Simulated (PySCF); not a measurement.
# C₂H₅B₂N: core binding energies at several levels of theory, part 2 of 3

PySCF 2.14.0. Atoms count from 0. Earlier steps stand in the parts before.

### 6 X-ray photoelectron lines: PBE, X2C

Job settings and geometry (Å):

```
{"job": {"kind": "xps", "xc": "PBE"}, "charge": 0, "multiplicity": 1}
C      2.745008    -0.303312     0.426170
C      1.712808     0.054481    -0.121887
B      0.415360     0.489761    -0.766309
B     -1.060886    -0.264163    -0.435276
N     -1.931250     0.050231     0.603522
H      3.656588    -0.612769     0.906402
H      0.482465     1.377798    -1.592422
H     -1.404830    -1.157698    -1.190423
H     -2.814216    -0.424022     0.743320
H     -1.751527     0.768478     1.292846
```

Level: delta-SCF UKS PBE, pcX-2 on the ionised atom, pcseg-1 elsewhere, spin-free X2C.

The log of the run:

```text
ground state, core basis on atom 0 (C), 126 functions
  cycle   1  E = -183.35174711  |g| = 5.08e-01
  cycle   2  E = -183.25575070  |g| = 7.83e-01
  cycle   3  E = -183.39566484  |g| = 3.33e-01
  cycle   4  E = -183.42467072  |g| = 6.57e-02
  cycle   5  E = -183.42557478  |g| = 3.60e-02
  cycle   6  E = -183.42593565  |g| = 6.89e-03
  cycle   7  E = -183.42595000  |g| = 2.30e-03
  cycle   8  E = -183.42595091  |g| = 5.52e-04
  cycle   9  E = -183.42595111  |g| = 7.90e-05
  E(ground) = -183.42598140 Eh
hole in C 1s of atom 0
  cycle   1  E = -172.20741450  |g| = 1.52e+00
  cycle   2  E = -167.95091336  |g| = 2.74e+00
  cycle   3  E = -172.16495841  |g| = 1.01e+00
  cycle   4  E = -172.53978756  |g| = 7.14e-01
  cycle   5  E = -172.67646753  |g| = 4.44e-01
  cycle   6  E = -172.77799154  |g| = 7.92e-02
  cycle   7  E = -172.78245029  |g| = 2.79e-02
  cycle   8  E = -172.78247503  |g| = 2.68e-02
  cycle   9  E = -172.78289619  |g| = 3.50e-03
  cycle  10  E = -172.78290769  |g| = 1.18e-03
  cycle  11  E = -172.78290910  |g| = 8.74e-04
  cycle  12  E = -172.78291011  |g| = 3.34e-04
  E(ion) = -172.78292246 Eh   <S^2> = 0.7846   hole on atom = 1.000   binding energy = 289.612 eV
ground state, core basis on atom 1 (C), 126 functions
  cycle   1  E = -183.42609790  |g| = 7.59e-02
  cycle   2  E = -183.42425984  |g| = 8.68e-02
  cycle   3  E = -183.42398687  |g| = 9.11e-02
  cycle   4  E = -183.42624155  |g| = 1.07e-02
  cycle   5  E = -183.42627830  |g| = 5.98e-04
  cycle   6  E = -183.42627685  |g| = 4.26e-04
  E(ground) = -183.42631622 Eh
hole in C 1s of atom 1
  cycle   1  E = -172.22428630  |g| = 1.52e+00
  cycle   2  E = -167.65736019  |g| = 2.83e+00
  cycle   3  E = -171.90110059  |g| = 1.13e+00
  cycle   4  E = -172.56681845  |g| = 6.84e-01
  cycle   5  E = -172.69356838  |g| = 4.36e-01
  cycle   6  E = -172.76113971  |g| = 1.92e-01
  cycle   7  E = -172.78501758  |g| = 5.44e-02
  cycle   8  E = -172.78666849  |g| = 1.79e-02
  cycle   9  E = -172.78686722  |g| = 3.14e-03
  cycle  10  E = -172.78687763  |g| = 1.23e-03
  cycle  11  E = -172.78688147  |g| = 6.91e-04
  cycle  12  E = -172.78688257  |g| = 3.59e-04
  E(ion) = -172.78690724 Eh   <S^2> = 0.7803   hole on atom = 1.000   binding energy = 289.513 eV
ground state, core basis on atom 2 (B), 126 functions
  cycle   1  E = -183.41598130  |g| = 5.62e-02
  cycle   2  E = -183.41588854  |g| = 2.28e-02
  cycle   3  E = -183.41545883  |g| = 4.64e-02
  cycle   4  E = -183.41596833  |g| = 1.30e-02
  cycle   5  E = -183.41602225  |g| = 1.40e-03
  cycle   6  E = -183.41602187  |g| = 3.46e-04
  E(ground) = -183.41606653 Eh
hole in B 1s of atom 2
  cycle   1  E = -175.83348868  |g| = 1.17e+00
  cycle   2  E = -173.39021822  |g| = 2.15e+00
  cycle   3  E = -175.89820830  |g| = 8.39e-01
  cycle   4  E = -176.20232568  |g| = 3.24e-01
  cycle   5  E = -176.17298194  |g| = 3.69e-01
  cycle   6  E = -176.24644899  |g| = 1.43e-01
  cycle   7  E = -176.25800129  |g| = 5.33e-02
  cycle   8  E = -176.25997943  |g| = 1.19e-02
  cycle   9  E = -176.26004267  |g| = 6.12e-03
  cycle  10  E = -176.26007454  |g| = 2.83e-03
  cycle  11  E = -176.26008453  |g| = 1.29e-03
  cycle  12  E = -176.26008728  |g| = 4.20e-04
  E(ion) = -176.26011500 Eh   <S^2> = 0.8193   hole on atom = 1.000   binding energy = 194.723 eV
ground state, core basis on atom 3 (B), 126 functions
  cycle   1  E = -183.41807248  |g| = 5.54e-02
  cycle   2  E = -183.41806842  |g| = 9.30e-03
  cycle   3  E = -183.41801595  |g| = 1.70e-02
  cycle   4  E = -183.41808355  |g| = 4.89e-03
  cycle   5  E = -183.41808863  |g| = 1.77e-03
  cycle   6  E = -183.41808859  |g| = 2.71e-04
  E(ground) = -183.41802711 Eh
hole in B 1s of atom 3
  cycle   1  E = -175.85450657  |g| = 1.18e+00
  cycle   2  E = -173.01573337  |g| = 2.18e+00
  cycle   3  E = -175.84869963  |g| = 7.96e-01
  cycle   4  E = -176.14919419  |g| = 4.87e-01
  cycle   5  E = -176.19496804  |g| = 3.78e-01
  cycle   6  E = -176.25861606  |g| = 1.77e-01
  cycle   7  E = -176.27329917  |g| = 4.56e-02
  cycle   8  E = -176.27435916  |g| = 1.26e-02
  cycle   9  E = -176.27447961  |g| = 3.27e-03
  cycle  10  E = -176.27448937  |g| = 1.25e-03
  cycle  11  E = -176.27449089  |g| = 5.18e-04
  cycle  12  E = -176.27449154  |g| = 1.19e-04
  E(ion) = -176.27442159 Eh   <S^2> = 0.7781   hole on atom = 1.000   binding energy = 194.387 eV
ground state, core basis on atom 4 (N), 126 functions
  cycle   1  E = -183.43417908  |g| = 9.11e-02
  cycle   2  E = -183.43394398  |g| = 3.86e-02
  cycle   3  E = -183.43351725  |g| = 5.91e-02
  cycle   4  E = -183.43425477  |g| = 4.69e-03
  cycle   5  E = -183.43425984  |g| = 2.21e-03
  cycle   6  E = -183.43425993  |g| = 3.41e-04
  E(ground) = -183.43421298 Eh
hole in N 1s of atom 4
  cycle   1  E = -167.87552152  |g| = 1.88e+00
  cycle   2  E = -161.67044017  |g| = 3.26e+00
  cycle   3  E = -164.87073195  |g| = 2.04e+00
  cycle   4  E = -168.43344411  |g| = 4.54e-01
  cycle   5  E = -168.24662517  |g| = 7.30e-01
  cycle   6  E = -168.53507477  |g| = 2.51e-01
  cycle   7  E = -168.56725963  |g| = 4.29e-02
  cycle   8  E = -168.56791035  |g| = 1.67e-02
  cycle   9  E = -168.56810493  |g| = 4.14e-03
  cycle  10  E = -168.56811396  |g| = 1.52e-03
  cycle  11  E = -168.56811593  |g| = 3.24e-04
  E(ion) = -168.56810702 Eh   <S^2> = 0.7583   hole on atom = 1.000   binding energy = 404.527 eV
```

Wall time 14 s (1 thread of Arm Neoverse V1, shared host); peak memory 0.46 GiB.

The holes in one table. −ε is the ground-state orbital energy:

```csv
hole,stands for,environment,ΔSCF (eV),−ε (eV),⟨S²⟩
C1s on C0,C0,terminal alkyne carbon,289.61,269.4,0.785
C1s on C1,C1,alkyne carbon,289.51,268.9,0.780
B1s on B2,B2,"boron bonded to C, B, H",194.72,177.0,0.819
B1s on B3,B3,"boron bonded to B, N, H",194.39,176.4,0.778
N1s on N4,N4,"nitrogen bonded to B, 2 H",404.53,380.9,0.758
```

### 7 Core-electron binding energies: HF, X2C

The job, as its differences from that of step 6:

```diff
@@ -1,2 +1,2 @@
-{"job": {"kind": "xps", "xc": "PBE"}, "charge": 0, "multiplicity": 1}
+{"job": {"kind": "xps", "xc": "HF"}, "charge": 0, "multiplicity": 1}
 C      2.745008    -0.303312     0.426170
```

With the program's defaults for keys left out, this is: delta-SCF UKS HF, pcX-2 on the ionised atom, pcseg-1 elsewhere, spin-free X2C.

The log of the run:

```text
ground state, core basis on atom 0 (C), 126 functions
  cycle   1  E = -182.41213526  |g| = 3.83e-01
  cycle   2  E = -182.47142585  |g| = 1.14e-01
  cycle   3  E = -182.47607528  |g| = 6.17e-02
  cycle   4  E = -182.47713185  |g| = 1.41e-02
  cycle   5  E = -182.47720551  |g| = 3.54e-03
  cycle   6  E = -182.47721562  |g| = 1.93e-03
  cycle   7  E = -182.47721943  |g| = 9.39e-04
  cycle   8  E = -182.47722115  |g| = 4.08e-04
  E(ground) = -182.47722115 Eh
hole in C 1s of atom 0
  cycle   1  E = -171.22804778  |g| = 1.48e+00
  cycle   2  E = -171.45882716  |g| = 9.78e-01
  cycle   3  E = -171.77890037  |g| = 2.05e-01
  cycle   4  E = -171.79785691  |g| = 5.34e-02
  cycle   5  E = -171.80021845  |g| = 2.80e-02
  cycle   6  E = -171.80270248  |g| = 2.56e-02
  cycle   7  E = -171.80607025  |g| = 2.34e-02
  cycle   8  E = -171.81206083  |g| = 1.62e-02
  cycle   9  E = -171.81320883  |g| = 5.76e-03
  cycle  10  E = -171.81316973  |g| = 5.65e-03
  cycle  11  E = -171.81331613  |g| = 9.27e-04
  cycle  12  E = -171.81331651  |g| = 9.50e-04
  cycle  13  E = -171.81332002  |g| = 3.19e-04
  E(ion) = -171.81332002 Eh   <S^2> = 1.2311   hole on atom = 1.000   binding energy = 290.180 eV
ground state, core basis on atom 1 (C), 126 functions
  cycle   1  E = -182.47787956  |g| = 2.59e-02
  cycle   2  E = -182.47793564  |g| = 7.53e-03
  cycle   3  E = -182.47794543  |g| = 5.11e-03
  cycle   4  E = -182.47795159  |g| = 3.79e-04
  E(ground) = -182.47795159 Eh
hole in C 1s of atom 1
  cycle   1  E = -171.25320787  |g| = 1.49e+00
  cycle   2  E = -171.48119606  |g| = 9.58e-01
  cycle   3  E = -171.78802023  |g| = 2.21e-01
  cycle   4  E = -171.80881544  |g| = 5.05e-02
  cycle   5  E = -171.81099975  |g| = 2.67e-02
  cycle   6  E = -171.81316953  |g| = 2.49e-02
  cycle   7  E = -171.81662282  |g| = 2.31e-02
  cycle   8  E = -171.82297072  |g| = 1.61e-02
  cycle   9  E = -171.82407905  |g| = 1.05e-02
  cycle  10  E = -171.82387692  |g| = 9.49e-03
  cycle  11  E = -171.82437061  |g| = 1.50e-03
  cycle  12  E = -171.82437572  |g| = 7.12e-04
  cycle  13  E = -171.82437325  |g| = 1.17e-03
  cycle  14  E = -171.82437869  |g| = 2.69e-04
  E(ion) = -171.82437869 Eh   <S^2> = 1.2553   hole on atom = 1.000   binding energy = 289.898 eV
ground state, core basis on atom 2 (B), 126 functions
  cycle   1  E = -182.46635874  |g| = 2.34e-02
  cycle   2  E = -182.46643307  |g| = 4.56e-03
  cycle   3  E = -182.46643875  |g| = 2.85e-03
  cycle   4  E = -182.46644075  |g| = 5.82e-04
  cycle   5  E = -182.46644091  |g| = 2.45e-04
  E(ground) = -182.46644091 Eh
hole in B 1s of atom 2
  cycle   1  E = -174.86575942  |g| = 1.14e+00
  cycle   2  E = -175.07868081  |g| = 6.07e-01
  cycle   3  E = -175.24601469  |g| = 2.06e-01
  cycle   4  E = -175.26860076  |g| = 4.34e-02
  cycle   5  E = -175.27005975  |g| = 1.86e-02
  cycle   6  E = -175.27065590  |g| = 1.12e-02
  cycle   7  E = -175.27113234  |g| = 8.44e-03
  cycle   8  E = -175.27155017  |g| = 8.15e-03
  cycle   9  E = -175.27175641  |g| = 8.24e-03
  cycle  10  E = -175.27137672  |g| = 8.09e-03
[... 30 cycles left out ...]
  cycle  41  E = -175.26858253  |g| = 1.03e-02
  cycle  42  E = -175.26909681  |g| = 7.70e-03
  cycle  43  E = -175.26906882  |g| = 7.87e-03
  cycle  44  E = -175.26920317  |g| = 7.45e-03
  cycle  45  E = -175.26835076  |g| = 7.96e-03
  cycle  46  E = -175.26786522  |g| = 1.06e-02
  cycle  47  E = -175.26918488  |g| = 8.30e-03
  cycle  48  E = -175.26925770  |g| = 8.62e-03
  cycle  49  E = -175.26935773  |g| = 9.61e-03
  cycle  50  E = -175.26928457  |g| = 1.09e-02
hole again with damping 0.5
  cycle   1  E = -174.86575942  |g| = 1.14e+00
  cycle   2  E = -175.07868081  |g| = 6.07e-01
  cycle   3  E = -175.26607571  |g| = 7.45e-02
  cycle   4  E = -175.26839055  |g| = 4.14e-02
  cycle   5  E = -175.26930103  |g| = 2.74e-02
  cycle   6  E = -175.27022453  |g| = 1.49e-02
  cycle   7  E = -175.27074959  |g| = 1.03e-02
  cycle   8  E = -175.27121822  |g| = 8.34e-03
  cycle   9  E = -175.27149645  |g| = 8.13e-03
  cycle  10  E = -175.27182086  |g| = 8.20e-03
[... 60 cycles left out ...]
  cycle  71  E = -175.26919910  |g| = 8.56e-03
  cycle  72  E = -175.26880128  |g| = 8.42e-03
  cycle  73  E = -175.26933018  |g| = 1.11e-02
  cycle  74  E = -175.26879613  |g| = 1.05e-02
  cycle  75  E = -175.26560505  |g| = 2.71e-02
  cycle  76  E = -175.26798119  |g| = 1.08e-02
  cycle  77  E = -175.26793395  |g| = 1.11e-02
  cycle  78  E = -175.26812277  |g| = 9.86e-03
  cycle  79  E = -175.26806082  |g| = 9.85e-03
  cycle  80  E = -175.26807841  |g| = 9.97e-03
hole again, all orbitals by overlap
  cycle   1  E = -174.86575942  |g| = 1.14e+00
  cycle   2  E = -175.07868081  |g| = 6.07e-01
  cycle   3  E = -175.26607571  |g| = 7.45e-02
  cycle   4  E = -175.26839055  |g| = 4.14e-02
  cycle   5  E = -175.26930103  |g| = 2.74e-02
  cycle   6  E = -175.27022453  |g| = 1.49e-02
  cycle   7  E = -175.27074959  |g| = 1.03e-02
  cycle   8  E = -175.27121822  |g| = 8.34e-03
  cycle   9  E = -175.27149645  |g| = 8.13e-03
  cycle  10  E = -175.27182086  |g| = 8.20e-03
[... 60 cycles left out ...]
  cycle  71  E = -175.26919910  |g| = 8.56e-03
  cycle  72  E = -175.26880128  |g| = 8.42e-03
  cycle  73  E = -175.26933018  |g| = 1.11e-02
  cycle  74  E = -175.26879613  |g| = 1.05e-02
  cycle  75  E = -175.26560505  |g| = 2.71e-02
  cycle  76  E = -175.26798119  |g| = 1.08e-02
  cycle  77  E = -175.26793395  |g| = 1.11e-02
  cycle  78  E = -175.26812277  |g| = 9.86e-03
  cycle  79  E = -175.26806082  |g| = 9.85e-03
  cycle  80  E = -175.26807841  |g| = 9.97e-03
  E(ion) = -175.26807841 Eh   <S^2> = 0.8930   hole on atom = 1.000   binding energy = 195.877 eV
ground state, core basis on atom 3 (B), 126 functions
  cycle   1  E = -182.46842660  |g| = 2.28e-02
  cycle   2  E = -182.46849582  |g| = 3.04e-03
  cycle   3  E = -182.46849924  |g| = 1.12e-03
  cycle   4  E = -182.46849960  |g| = 4.33e-04
  E(ground) = -182.46849960 Eh
hole in B 1s of atom 3
  cycle   1  E = -174.88987290  |g| = 1.15e+00
  cycle   2  E = -175.18589121  |g| = 4.87e-01
  cycle   3  E = -175.28158731  |g| = 1.40e-01
  cycle   4  E = -175.29015647  |g| = 4.03e-02
  cycle   5  E = -175.29118850  |g| = 1.55e-02
  cycle   6  E = -175.29171748  |g| = 1.26e-02
  cycle   7  E = -175.29216301  |g| = 1.06e-02
  cycle   8  E = -175.29277297  |g| = 9.24e-03
  cycle   9  E = -175.29364117  |g| = 8.08e-03
  cycle  10  E = -175.29460255  |g| = 6.01e-03
  cycle  11  E = -175.29496553  |g| = 3.12e-03
  cycle  12  E = -175.29497469  |g| = 1.52e-03
  cycle  13  E = -175.29499750  |g| = 1.83e-03
  cycle  14  E = -175.29500584  |g| = 3.64e-04
  E(ion) = -175.29500584 Eh   <S^2> = 1.0013   hole on atom = 1.000   binding energy = 195.201 eV
ground state, core basis on atom 4 (N), 126 functions
  cycle   1  E = -182.48532340  |g| = 2.75e-02
  cycle   2  E = -182.48537225  |g| = 3.66e-03
  cycle   3  E = -182.48537500  |g| = 2.10e-03
  cycle   4  E = -182.48537587  |g| = 3.12e-04
  E(ground) = -182.48537587 Eh
hole in N 1s of atom 4
  cycle   1  E = -166.91786009  |g| = 1.84e+00
  cycle   2  E = -167.35785224  |g| = 9.74e-01
  cycle   3  E = -167.60193291  |g| = 9.83e-02
  cycle   4  E = -167.60550356  |g| = 2.10e-02
  cycle   5  E = -167.60606709  |g| = 9.99e-03
  cycle   6  E = -167.60623013  |g| = 3.74e-03
  cycle   7  E = -167.60624848  |g| = 1.99e-03
  cycle   8  E = -167.60625278  |g| = 5.55e-04
  cycle   9  E = -167.60625313  |g| = 1.92e-04
  E(ion) = -167.60625313 Eh   <S^2> = 0.7750   hole on atom = 1.000   binding energy = 404.882 eV
```

It took 33 s on 1 thread of Arm Neoverse V1, shared host; peak memory 0.46 GiB.

Diagnosis: The run did not converge. Numbers from the part that failed are no properties of the molecule.

### 8 X-ray photoelectron lines: SCAN, X2C

The job, as its differences from that of step 7:

```diff
@@ -1,2 +1,2 @@
-{"job": {"kind": "xps", "xc": "HF"}, "charge": 0, "multiplicity": 1}
+{"job": {"kind": "xps", "basis": "pcX-1"}, "charge": 0, "multiplicity": 1}
 C      2.745008    -0.303312     0.426170
```

Method: delta-SCF UKS SCAN, pcX-1 on the ionised atom, pcseg-1 elsewhere, spin-free X2C.

The log of the run:

```text
ground state, core basis on atom 0 (C), 105 functions
  cycle   1  E = -183.49229189  |g| = 4.92e-01
  cycle   2  E = -183.42119301  |g| = 7.05e-01
  cycle   3  E = -183.53491378  |g| = 2.89e-01
  cycle   4  E = -183.55749582  |g| = 5.57e-02
  cycle   5  E = -183.55825513  |g| = 2.50e-02
  cycle   6  E = -183.55842332  |g| = 4.51e-03
  cycle   7  E = -183.55842801  |g| = 1.83e-03
  cycle   8  E = -183.55842840  |g| = 5.62e-04
  cycle   9  E = -183.55843010  |g| = 1.38e-04
  E(ground) = -183.56723788 Eh
hole in C 1s of atom 0
  cycle   1  E = -172.30510943  |g| = 1.50e+00
  cycle   2  E = -168.76196563  |g| = 2.49e+00
  cycle   3  E = -172.37603459  |g| = 9.17e-01
  cycle   4  E = -172.72117809  |g| = 5.70e-01
  cycle   5  E = -172.80946306  |g| = 3.77e-01
  cycle   6  E = -172.87987757  |g| = 6.55e-02
  cycle   7  E = -172.88295466  |g| = 3.23e-02
  cycle   8  E = -172.88361491  |g| = 1.55e-02
  cycle   9  E = -172.88395763  |g| = 7.70e-03
  cycle  10  E = -172.88413675  |g| = 5.16e-03
  cycle  11  E = -172.88421728  |g| = 2.68e-03
  cycle  12  E = -172.88422749  |g| = 1.17e-03
  cycle  13  E = -172.88422909  |g| = 4.30e-04
  E(ion) = -172.89221591 Eh   <S^2> = 0.8638   hole on atom = 1.000   binding energy = 290.482 eV
ground state, core basis on atom 1 (C), 105 functions
  cycle   1  E = -183.55711179  |g| = 6.26e-02
  cycle   2  E = -183.54983566  |g| = 1.73e-01
  cycle   3  E = -183.55800289  |g| = 1.28e-02
  cycle   4  E = -183.55805186  |g| = 4.90e-03
  cycle   5  E = -183.55805886  |g| = 1.34e-03
  cycle   6  E = -183.55805890  |g| = 4.11e-04
  E(ground) = -183.56713508 Eh
hole in C 1s of atom 1
  cycle   1  E = -172.32335626  |g| = 1.50e+00
  cycle   2  E = -169.07411061  |g| = 2.45e+00
  cycle   3  E = -172.29212204  |g| = 9.53e-01
  cycle   4  E = -172.72146806  |g| = 5.94e-01
  cycle   5  E = -172.83058175  |g| = 3.37e-01
  cycle   6  E = -172.87695239  |g| = 1.26e-01
  cycle   7  E = -172.88762458  |g| = 3.58e-02
  cycle   8  E = -172.88857361  |g| = 1.02e-02
  cycle   9  E = -172.88884217  |g| = 6.80e-03
  cycle  10  E = -172.88900994  |g| = 4.31e-03
  cycle  11  E = -172.88911694  |g| = 1.85e-03
  cycle  12  E = -172.88912515  |g| = 8.72e-04
  cycle  13  E = -172.88912679  |g| = 5.74e-04
  cycle  14  E = -172.88912854  |g| = 3.67e-04
  E(ion) = -172.89699413 Eh   <S^2> = 0.8503   hole on atom = 1.000   binding energy = 290.349 eV
ground state, core basis on atom 2 (B), 105 functions
  cycle   1  E = -183.55445527  |g| = 3.96e-02
  cycle   2  E = -183.55216411  |g| = 9.70e-02
  cycle   3  E = -183.55473735  |g| = 1.42e-02
  cycle   4  E = -183.55479185  |g| = 5.67e-03
  cycle   5  E = -183.55480226  |g| = 6.81e-04
  cycle   6  E = -183.55480300  |g| = 3.30e-04
  E(ground) = -183.56427509 Eh
hole in B 1s of atom 2
  cycle   1  E = -175.95428751  |g| = 1.16e+00
  cycle   2  E = -173.87657616  |g| = 1.95e+00
  cycle   3  E = -176.05031129  |g| = 7.76e-01
  cycle   4  E = -176.33516274  |g| = 2.35e-01
  cycle   5  E = -176.33323036  |g| = 2.39e-01
  cycle   6  E = -176.36119883  |g| = 1.07e-01
  cycle   7  E = -176.36787606  |g| = 3.54e-02
  cycle   8  E = -176.36885772  |g| = 1.22e-02
  cycle   9  E = -176.36900603  |g| = 8.25e-03
  cycle  10  E = -176.36909704  |g| = 5.84e-03
  cycle  11  E = -176.36917264  |g| = 3.42e-03
  cycle  12  E = -176.36921944  |g| = 2.12e-03
  cycle  13  E = -176.36923448  |g| = 1.05e-03
  cycle  14  E = -176.36923802  |g| = 3.89e-04
  E(ion) = -176.37909187 Eh   <S^2> = 0.8924   hole on atom = 1.000   binding energy = 195.519 eV
ground state, core basis on atom 3 (B), 105 functions
  cycle   1  E = -183.55592666  |g| = 2.52e-02
  cycle   2  E = -183.55592158  |g| = 1.67e-02
  cycle   3  E = -183.55596812  |g| = 1.02e-02
  cycle   4  E = -183.55598669  |g| = 5.93e-03
  cycle   5  E = -183.55599543  |g| = 1.37e-03
  cycle   6  E = -183.55599690  |g| = 2.96e-04
  E(ground) = -183.56516501 Eh
hole in B 1s of atom 3
  cycle   1  E = -175.97562768  |g| = 1.16e+00
  cycle   2  E = -173.60474910  |g| = 1.94e+00
  cycle   3  E = -176.00576132  |g| = 7.40e-01
  cycle   4  E = -176.29663310  |g| = 3.95e-01
  cycle   5  E = -176.32568163  |g| = 3.10e-01
  cycle   6  E = -176.37365581  |g| = 1.26e-01
  cycle   7  E = -176.38150714  |g| = 3.29e-02
  cycle   8  E = -176.38209842  |g| = 1.29e-02
  cycle   9  E = -176.38226913  |g| = 5.91e-03
  cycle  10  E = -176.38234190  |g| = 3.85e-03
  cycle  11  E = -176.38238941  |g| = 2.12e-03
  cycle  12  E = -176.38241089  |g| = 8.72e-04
  cycle  13  E = -176.38241285  |g| = 3.26e-04
  E(ion) = -176.39178470 Eh   <S^2> = 0.8180   hole on atom = 1.000   binding energy = 195.198 eV
ground state, core basis on atom 4 (N), 105 functions
  cycle   1  E = -183.55682240  |g| = 3.53e-02
  cycle   2  E = -183.55628428  |g| = 5.83e-02
  cycle   3  E = -183.55702063  |g| = 6.14e-03
  cycle   4  E = -183.55699880  |g| = 1.03e-02
  cycle   5  E = -183.55703094  |g| = 2.70e-04
  cycle   6  E = -183.55703065  |g| = 1.14e-04
  E(ground) = -183.56317503 Eh
hole in N 1s of atom 4
  cycle   1  E = -167.96942620  |g| = 1.85e+00
  cycle   2  E = -165.41974697  |g| = 2.45e+00
  cycle   3  E = -168.23110082  |g| = 7.96e-01
  cycle   4  E = -168.45286286  |g| = 5.43e-01
  cycle   5  E = -168.53208502  |g| = 4.52e-01
  cycle   6  E = -168.64781694  |g| = 1.47e-01
  cycle   7  E = -168.65931788  |g| = 2.34e-02
  cycle   8  E = -168.65964331  |g| = 5.90e-03
  cycle   9  E = -168.65966277  |g| = 1.92e-03
  cycle  10  E = -168.65966551  |g| = 5.31e-04
  cycle  11  E = -168.65966505  |g| = 2.15e-04
  E(ion) = -168.66543507 Eh   <S^2> = 0.7638   hole on atom = 1.000   binding energy = 405.388 eV
```

Wall time 19 s (1 thread of Arm Neoverse V1, shared host); peak memory 0.46 GiB.

Binding energies by hole, beside the orbital energy of the ground state; the difference holds orbital relaxation and, for a density functional, its self-interaction error:

```csv
hole,stands for,environment,ΔSCF (eV),−ε (eV),⟨S²⟩
C1s on C0,C0,terminal alkyne carbon,290.48 (doubtful),273.8,0.864
C1s on C1,C1,alkyne carbon,290.35 (doubtful),273.3,0.850
B1s on B2,B2,"boron bonded to C, B, H",195.52 (doubtful),179.9,0.892
B1s on B3,B3,"boron bonded to B, N, H",195.20,179.3,0.818
N1s on N4,N4,"nitrogen bonded to B, 2 H",405.39,386.0,0.764
```

Doubtful: the ion did not converge, its hole moved, or its ⟨S²⟩ is well above 0.75.

(Continued in part 3 of 3.)
